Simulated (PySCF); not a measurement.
# C6H10F2: a tour of settings, part 3 of 3

PySCF 2.14.0. Atoms count from 0. Earlier steps stand in the parts before.

## 6. J couplings: BHandHLYP/MINI

The job: settings as JSON, then the geometry in Å.

```
{"job": {"kind": "j", "xc": "BHandHLYP", "basis": "MINI", "scf": {"guess": "huckel", "level_shift": 0.3}}, "charge": 0, "multiplicity": 1}
C      2.060667    -0.899504    -0.040685
C      1.348095     0.412830    -0.001272
C      0.064510     0.647314    -0.245945
C     -0.527903     2.020352    -0.144887
C     -0.923590    -0.435259    -0.606787
C     -1.428010    -1.146747     0.641015
F     -2.203854    -2.211564     0.309008
F     -2.216810    -0.331779     1.384056
H      1.437377    -1.704366    -0.418605
H      2.396955    -1.165972     0.961518
H      2.947318    -0.819439    -0.668817
H      1.980318     1.250566     0.263963
H     -0.926156     2.332082    -1.110401
H      0.213879     2.745616     0.177236
H     -1.349389     2.018148     0.570442
H     -0.475961    -1.189121    -1.255133
H     -1.785838    -0.005186    -1.119067
H     -0.620366    -1.511654     1.292704
```

With the program's defaults for keys left out, this is: BHandHLYP/MINI indirect spin-spin coupling, non-relativistic, gas phase.

Standard output:

```text
final grid: 144176 points
cycle   1  E = -430.6188666750  dE = -3.076e+00  |g| = 7.117e-01  |ddm| = 5.755e+00
cycle   2  E = -430.8037407228  dE = -1.849e-01  |g| = 2.063e-01  |ddm| = 1.458e+00
cycle   3  E = -430.8221123463  dE = -1.837e-02  |g| = 6.590e-02  |ddm| = 3.492e-01
cycle   4  E = -430.8242716625  dE = -2.159e-03  |g| = 1.967e-02  |ddm| = 1.467e-01
cycle   5  E = -430.8244841572  dE = -2.125e-04  |g| = 6.047e-03  |ddm| = 4.365e-02
cycle   6  E = -430.8245091581  dE = -2.500e-05  |g| = 2.010e-03  |ddm| = 1.624e-02
cycle   7  E = -430.8245124854  dE = -3.327e-06  |g| = 7.437e-04  |ddm| = 5.674e-03
cycle   8  E = -430.8245130109  dE = -5.255e-07  |g| = 2.802e-04  |ddm| = 2.288e-03
cycle   9  E = -430.8245130924  dE = -8.156e-08  |g| = 1.201e-04  |ddm| = 8.847e-04
cycle  10  E = -430.8245131063  dE = -1.390e-08  |g| = 5.508e-05  |ddm| = 3.479e-04
cycle  11  E = -430.8245131089  dE = -2.567e-09  |g| = 2.497e-05  |ddm| = 1.457e-04
cycle  12  E = -430.8245131094  dE = -4.796e-10  |g| = 1.114e-05  |ddm| = 6.198e-05
level shift removed, Fock matrix diagonalised once more
converged SCF energy = -430.8245131094

Indirect spin-spin couplings (Hz)
  i      j    bonds     total        FC       PSO       DSO        SD
  0 C    1 C    1     30.444    31.800    -1.568     0.212         -
  0 C    2 C    2     -4.131    -3.732    -0.385    -0.014         -
  0 C    3 C    3      2.990     3.100    -0.044    -0.066         -
  0 C    4 C    3      2.047     2.119    -0.101     0.029         -
  0 C    5 C    4     -0.869    -0.913    -0.001     0.045         -
  0 C    6 F    5      0.352     0.109     0.338    -0.061    -0.035
  0 C    8 H    1     76.181    75.119     0.142     0.919         -
  0 C    9 H    1     76.068    75.024     0.197     0.848         -
  0 C   10 H    1     76.392    75.364     0.202     0.825         -
  0 C   11 H    2     -2.384    -1.941    -0.234    -0.209         -
  0 C   12 H    4     -1.493    -1.253     0.015    -0.254         -
  0 C   13 H    4     -0.410    -0.190    -0.018    -0.203         -
  0 C   14 H    4     -1.374    -1.137     0.017    -0.253         -
  0 C   15 H    4     -0.600    -0.791    -0.067     0.259         -
  0 C   16 H    4     -0.406    -0.152     0.017    -0.272         -
  1 C    2 C    1     53.232    62.395    -9.445     0.282         -
  1 C    3 C    2     -2.326    -2.015    -0.295    -0.015         -
  1 C    4 C    2     -3.165    -2.917    -0.258     0.010         -
  1 C    5 C    3      4.895     4.866    -0.006     0.035         -
  1 C    7 F    4      1.403     0.586     0.440    -0.093     0.470
  1 C    8 H    2     -5.136    -4.818    -0.237    -0.081         -
  1 C    9 H    2    -10.005    -9.948    -0.000    -0.057         -
  1 C   10 H    2     -8.780    -8.647    -0.059    -0.073         -
  1 C   11 H    1     94.490    93.472    -0.145     1.163         -
  1 C   12 H    3      7.264     7.688    -0.131    -0.293         -
  1 C   13 H    3      1.945     2.188    -0.365     0.123         -
  1 C   14 H    3      7.175     7.590    -0.125    -0.289         -
  1 C   15 H    3      3.647     3.937    -0.370     0.080         -
  1 C   16 H    3      3.553     4.007    -0.076    -0.378         -
  2 C    3 C    1     31.892    33.164    -1.524     0.252         -
  2 C    4 C    1     30.102    31.146    -1.351     0.306         -
  2 C    5 C    2     -5.151    -5.197    -0.064     0.110         -
  2 C    6 F    3      1.199     1.324    -0.131    -0.192     0.198
  2 C    7 F    3     -1.337    -1.667     0.604     0.157    -0.432
  2 C    8 H    3      2.279     2.593    -0.424     0.110         -
  2 C    9 H    3      7.988     8.346    -0.123    -0.235         -
  2 C   10 H    3      6.792     7.177    -0.096    -0.289         -
  2 C   11 H    2     -8.428    -6.408    -1.829    -0.190         -
  2 C   12 H    2     -9.139    -9.201     0.025     0.037         -
  2 C   13 H    2     -4.447    -4.173    -0.261    -0.013         -
  2 C   14 H    2     -8.832    -8.906    -0.006     0.080         -
  2 C   15 H    2     -6.451    -6.440    -0.109     0.098         -
  2 C   16 H    2     -4.883    -4.893    -0.119     0.129         -
  2 C   17 H    3      0.772     0.521    -0.009     0.259         -
  3 C    4 C    2      0.311     0.410    -0.127     0.028         -
  3 C    5 C    3      0.954     0.938     0.007     0.008         -
  3 C    6 F    4      0.276     0.182     0.339    -0.210    -0.036
  3 C    7 F    4      1.382     1.379    -0.079     0.103    -0.021
  3 C    8 H    4     -0.616    -0.379     0.007    -0.244         -
  3 C    9 H    4     -1.825    -1.611     0.016    -0.230         -
  3 C   10 H    4     -1.429    -1.212     0.019    -0.237         -
  3 C   11 H    3      3.432     3.543    -0.184     0.072         -
  3 C   12 H    1     76.397    75.364     0.123     0.910         -
  3 C   13 H    1     75.748    74.730     0.119     0.899         -
  3 C   14 H    1     76.195    75.135     0.105     0.956         -
  3 C   15 H    3      2.607     2.917     0.015    -0.326         -
  3 C   16 H    3      1.843     1.685    -0.061     0.219         -
  3 C   17 H    4     -0.162    -0.041     0.017    -0.139         -
  4 C    5 C    1     25.551    26.349    -1.150     0.352         -
  4 C    6 F    2     13.241    11.677     0.228     0.114     1.222
  4 C    7 F    2     13.189    10.084     1.289     0.126     1.690
  4 C    9 H    4     -1.526    -1.396    -0.015    -0.115         -
  4 C   10 H    4     -1.274    -1.125     0.008    -0.158         -
  4 C   11 H    3      4.968     5.377    -0.027    -0.382         -
  4 C   12 H    3      1.530     1.464    -0.029     0.095         -
  4 C   13 H    3      3.965     4.286     0.025    -0.347         -
  4 C   14 H    3      1.535     1.477    -0.080     0.138         -
  4 C   15 H    1     76.998    75.561     0.133     1.304         -
  4 C   16 H    1     78.097    76.636     0.157     1.305         -
  4 C   17 H    2      0.372     0.443    -0.147     0.076         -
  5 C    6 F    1   -297.688  -277.559   -26.177     1.406     4.641
  5 C    7 F    1   -300.385  -280.471   -25.836     1.442     4.480
  5 C    8 H    5      0.597     0.215    -0.010     0.392         -
  5 C    9 H    5      2.018     1.852     0.030     0.136         -
  5 C   10 H    5      1.207     1.263     0.069    -0.126         -
  5 C   11 H    4     -1.810    -1.721     0.070    -0.159         -
  5 C   12 H    4     -1.520    -1.454     0.056    -0.122         -
  5 C   13 H    4     -0.274    -0.157     0.063    -0.180         -
  5 C   14 H    4     -1.282    -1.393    -0.043     0.155         -
  5 C   15 H    2     -4.357    -4.663     0.028     0.277         -
  5 C   16 H    2     -5.396    -5.653     0.004     0.253         -
  5 C   17 H    1     92.836    91.126    -0.086     1.797         -
  6 F    7 F    2    428.287     4.469   285.892     0.125   137.801
  6 F    8 H    6      1.840     0.017     1.591     0.421    -0.188
  6 F    9 H    6      0.644    -0.081     1.073    -0.317    -0.031
  6 F   10 H    6      0.156    -0.006     0.901    -0.660    -0.079
  6 F   11 H    5      0.882     0.415     1.222    -1.033     0.278
  6 F   12 H    5      0.524     0.044     1.246    -0.709    -0.057
  6 F   13 H    5      0.477     0.326     1.194    -1.047     0.003
  6 F   14 H    5      1.241     0.125     1.815    -0.667    -0.032
  6 F   15 H    3      0.059    -2.524     2.808     0.499    -0.723
  6 F   16 H    3      1.123    -1.092     2.648     0.136    -0.570
  6 F   17 H    2     26.166    20.984     9.223    -0.085    -3.954
  7 F    8 H    6      1.307     0.068     1.643    -0.426     0.023
  7 F    9 H    6      0.903     0.176     1.056    -0.279    -0.051
  7 F   10 H    6      0.277     0.193     0.998    -0.871    -0.044
  7 F   12 H    5     -0.610    -0.171    -0.106    -0.329    -0.003
  7 F   13 H    5     -0.818    -0.292    -0.029    -0.505     0.007
  7 F   14 H    5     -2.981    -2.780    -2.122     1.617     0.304
  7 F   15 H    3      5.371     5.036     2.260    -1.646    -0.278
  7 F   16 H    3      1.663    -0.452     2.313     0.493    -0.691
  7 F   17 H    2     26.545    21.270     9.168     0.017    -3.908
  8 H    9 H    2    -10.346    -9.071     0.629    -1.904         -
  8 H   10 H    2    -10.226    -8.875     0.643    -1.994         -
  8 H   11 H    3      5.170     7.261     0.428    -2.519         -
  8 H   12 H    5     -0.439     0.208     0.168    -0.816         -
  8 H   13 H    5     -0.851    -0.002     0.208    -1.057         -
  8 H   14 H    5     -0.506     0.207     0.193    -0.906         -
  8 H   15 H    5      2.065    -0.510    -0.654     3.230         -
  8 H   16 H    5     -0.625    -0.081     0.175    -0.719         -
  8 H   17 H    6      1.528    -0.135    -0.402     2.065         -
  9 H   10 H    2    -12.752   -11.384     0.680    -2.048         -
  9 H   11 H    3      2.136     2.571     0.120    -0.555         -
  9 H   12 H    5      1.747     2.653     0.238    -1.144         -
  9 H   13 H    5     -0.313     0.185     0.115    -0.614         -
  9 H   14 H    5      2.451     3.042     0.122    -0.713         -
  9 H   15 H    5      0.906     1.310     0.099    -0.502         -
  9 H   16 H    5     -0.367     0.658     0.280    -1.305         -
  9 H   17 H    6      1.108    -0.078    -0.285     1.471         -
 10 H   11 H    3      2.632     2.858     0.030    -0.256         -
 10 H   12 H    5      1.934     2.558     0.133    -0.757         -
 10 H   13 H    5     -0.341     0.158     0.121    -0.620         -
 10 H   14 H    5      0.907     1.798     0.234    -1.126         -
 10 H   15 H    5      0.931     1.008    -0.009    -0.068         -
 10 H   16 H    5     -0.446     0.415     0.222    -1.083         -
 10 H   17 H    6     -0.568    -0.195     0.167    -0.540         -
 11 H   12 H    4     -3.020    -2.229     0.105    -0.896         -
 11 H   13 H    4      0.702    -0.667    -0.530     1.899         -
 11 H   14 H    4     -2.910    -2.107     0.119    -0.923         -
 11 H   15 H    4     -2.645    -1.392     0.198    -1.450         -
 11 H   16 H    4     -1.478    -0.209     0.281    -1.550         -
 11 H   17 H    5     -0.269     0.089     0.104    -0.462         -
 12 H   13 H    2    -10.267    -8.906     0.628    -1.989         -
 12 H   14 H    2    -12.076   -10.935     0.613    -1.754         -
 12 H   15 H    4     -1.600    -1.064     0.147    -0.683         -
 12 H   16 H    4      0.532    -0.737    -0.357     1.626         -
 12 H   17 H    5     -0.818     0.054     0.299    -1.171         -
 13 H   14 H    2    -10.088    -8.834     0.604    -1.858         -
 13 H   15 H    4     -0.669     0.517     0.337    -1.524         -
 13 H   16 H    4     -1.187    -0.159     0.299    -1.327         -
 13 H   17 H    5     -0.531    -0.006     0.170    -0.695         -
 14 H   15 H    4     -2.117    -0.987     0.345    -1.474         -
 14 H   16 H    4      0.233    -0.534    -0.218     0.984         -
 14 H   17 H    5     -0.176     0.072     0.036    -0.284         -
 15 H   16 H    2    -10.007    -9.417     0.493    -1.082         -
 15 H   17 H    3      0.474     0.391     0.074     0.009         -
 16 H   17 H    3      4.827     6.630     0.533    -2.336         -
```

Run time: 9.8 s. Hardware: 1 thread of Intel Xeon Platinum 8488C, shared host; peak memory 0.51 GiB.

The basis is not made for couplings: without tight functions at the nuclei these values are rough.

This run: J(F6,F7) 428.3 Hz, J(C5,F6) -299.0 Hz, J(C1,H11) 94.5 Hz (means over like pairs).

## 7. Side by side: NMR shifts

Shifts (ppm) of some atoms, chosen among heavy atoms and hydrogens apart, means over like atoms, with basis size and wall time:

```
          run     C2     C1     C5    C4   H17    H8      F6  functions  time
PBE0/pcSseg-1  137.0  130.8  124.1  41.1  5.94  1.81  -131.2        186  27 s
  PBE0/6-31G*  124.6  119.7  117.0  38.9  6.19  1.67  -127.9        132  15 s
```

## 8. Run by run: spin-spin couplings

Couplings (Hz), each a mean over the pairs like the one named, with basis size and wall time:

```
                    run  F6–F7   C5–F6  C5–H17  C1–H11  C4–H15  C0–H8  C3–H12  functions   time
OLYP/MINI in chloroform  402.7  -336.1    89.1    86.0    70.4   68.6    68.6         50  5.9 s
         BHandHLYP/MINI  428.3  -299.0    92.8    94.5    77.5   76.2    76.1         50  9.8 s
```

## 9. Outcome

The summary covers parts 1 to 3.

```
                                                                 quantity                                            value
                                   13C shifts against TMS (PBE0/pcSseg-1)        137.0, 130.8, 124.1, 41.1, 29.3, 17.0 ppm
   1H shifts against TMS (PBE0/pcSseg-1, means over atoms taken as alike)                 5.94, 5.81, 2.61, 1.95, 1.81 ppm
19F shifts against CFCl3 (PBE0/pcSseg-1, means over atoms taken as alike)                                       -131.2 ppm
                                          lowest singlet (PBE0/def2-SVPD)                      6.57 eV (189 nm), f = 0.020
                                 brightest single state of those computed                      state 2, 7.06 eV, f = 0.322
                                                           lowest triplet                                          4.30 eV
                                largest coupling of the table (OLYP/MINI)                          2J(F,F) F6–F7, 402.7 Hz
                                                 range of the shift of C2                               124.6 to 137.0 ppm
                                  range of J(F6,F7), mean over like pairs                                402.7 to 428.3 Hz
                                            property runs in this session  5, of which 0 failed and 2 gave unsound results
```

**Reading.** Single values in the summary come from the first run of each kind that ended normally (PBE0/pcSseg-1; PBE0/def2-SVPD; OLYP/MINI), which need not be the best level. A minimal basis gives no usable values, so read them as a test of settings alone. H17 (hydrogen on an sp3 CH bonded to 2 F) lies farthest downfield among hydrogen, at 5.94 ppm; its carbon carries F, hence the downfield position. At PBE0/pcSseg-1: The largest span, 220 ppm, is at C2, where the paramagnetic term is -212 ppm. Of the pairs tabulated at OLYP/MINI, F6–F7 couples most strongly (402.7 Hz; Fermi contact -28.6 Hz). Couplings across rotatable bonds belong to this one conformer; where others are populated, the observed values are averages, and the simulated multiplets take (2 J gauche + J anti)/3 across rotating chain bonds. Density functionals describe couplings to fluorine poorly, F–F couplings above all, so those rows are rough. Across the 2 runs the shift of C2 moves most, between 124.6 (PBE0/6-31G*) and 137.0 ppm (PBE0/pcSseg-1). The coupling F6–F7, as a mean over pairs of its kind, runs from 402.7 Hz (OLYP/MINI in chloroform) to 428.3 Hz (BHandHLYP/MINI). Couplings from bases without tight functions are rough.
